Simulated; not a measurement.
# BGePH (doublet): inputs that go wrong at distance Ge2–H4 = 1.945 Å

2 inputs are run for BGePH (doublet) as typed; the log has to tell whether the result can be used and what must change.

Computed with an electronic-structure code, Gaussian basis. Level: the settings change from run to run.

21 further runs of the same task are left out: 2 for a mislabelled method, 13 that didn't finish, 6 set aside as unsound or not needed.

## (1) The system

The geometry derives from a PBE0/def2-TZVP stationary point (not a proven minimum). One bond is set to the value named and the two fragments are kept rigid. No spin-orbit coupling is included. The filled d shell of Ge may be among the frozen orbitals whatever the setting's name suggests; the logs give the count.

4 atoms, charge 0, spin multiplicity 2.

Atoms are counted from 1 here; the program's logs count them from 0.

Bond lengths: B1–Ge2 2.043 Å, B1–P3 1.739 Å, Ge2–P3 2.391 Å, Ge2–H4 1.945 Å. Angles: Ge2–B1–P3 78.0°, B1–Ge2–P3 45.3°, B1–Ge2–H4 131.9°, P3–Ge2–H4 86.6°, B1–P3–Ge2 56.7°.

## (2) Try 1

The input, in.yaml:

```yaml
crystal:
  periodic: [false, false, false]
  atoms:
    - {symbol: B, position_ang: [0.000000, -1.250281, -0.806097]}
    - {symbol: Ge, position_ang: [0.000000, 0.029871, 0.785644]}
    - {symbol: P, position_ang: [0.000000, 0.302168, -1.590164]}
    - {symbol: H, position_ang: [0.000000, 1.971972, 0.891809]}
basis:
  gaussian: {orbitals: cc-pVDZ, point_charges: [{charge: -0.50, position_ang: [4.707, -0.603, -0.202]}]}
magnetization: {spin_polarized: false, initial_magnetization: 1}
correlation: {method: fic_mrcisd_q, electrons: valence, active_space: {window: {electrons: 3, orbitals: 3}, places: [1, 2]}}
scf: {lower_state_search: off}
```

Command:

```
> dft run in.yaml --threads 1 --pin off --events-out ev --progress --plain --max-ram 2393MiB
```

The program printed:

```text
Error: invalid value for `correlation.active_space`: name one of window, places and ras
```

It took 0.06 s on 1 thread of AMD EPYC 7R43, shared host.

Diagnosis: The run was refused. The active space is defined twice. To mend it, keep one definition.

## (3) Try 2

The input, in.yaml:

```yaml
crystal:
  periodic: [false, false, false]
  atoms:
    - {symbol: B, position_ang: [0.000000, -1.250281, -0.806097]}
    - {symbol: Ge, position_ang: [0.000000, 0.029871, 0.785644]}
    - {symbol: P, position_ang: [0.000000, 0.302168, -1.590164]}
    - {symbol: H, position_ang: [0.000000, 1.971972, 0.891809]}
basis:
  gaussian: {orbitals: cc-pVDZ}
magnetization: {spin_polarized: true, initial_magnetization: 2}
correlation: {method: bccd, electrons: outside_noble_gas}
scf: {lower_state_search: off}
output: {forces: true}
```

Launched as before.

The program printed:

```text
Error: a molecule whose nuclei and cores have a total charge of 53 cannot have a net charge of 0 together with 2 unpaired electrons
```

Run time: 0.06 s. Hardware: 1 thread of AMD EPYC 7R43, shared host.

**Diagnosis.** The run was refused. The number of unpaired electrons doesn't fit the electron count. Cure: make charge and initial_magnetization agree.

## (4) How the runs ended

| try | level | ended | cause | time |
| --- | --- | --- | --- | --- |
| 1 | MRCISD+Q(3,3)/cc-pVDZ | refused | the active space is defined twice | 0.06 s |
| 2 | BCCD on UHF/cc-pVDZ | refused | the number of unpaired electrons doesn't fit the electron count | 0.06 s |

2 refused.
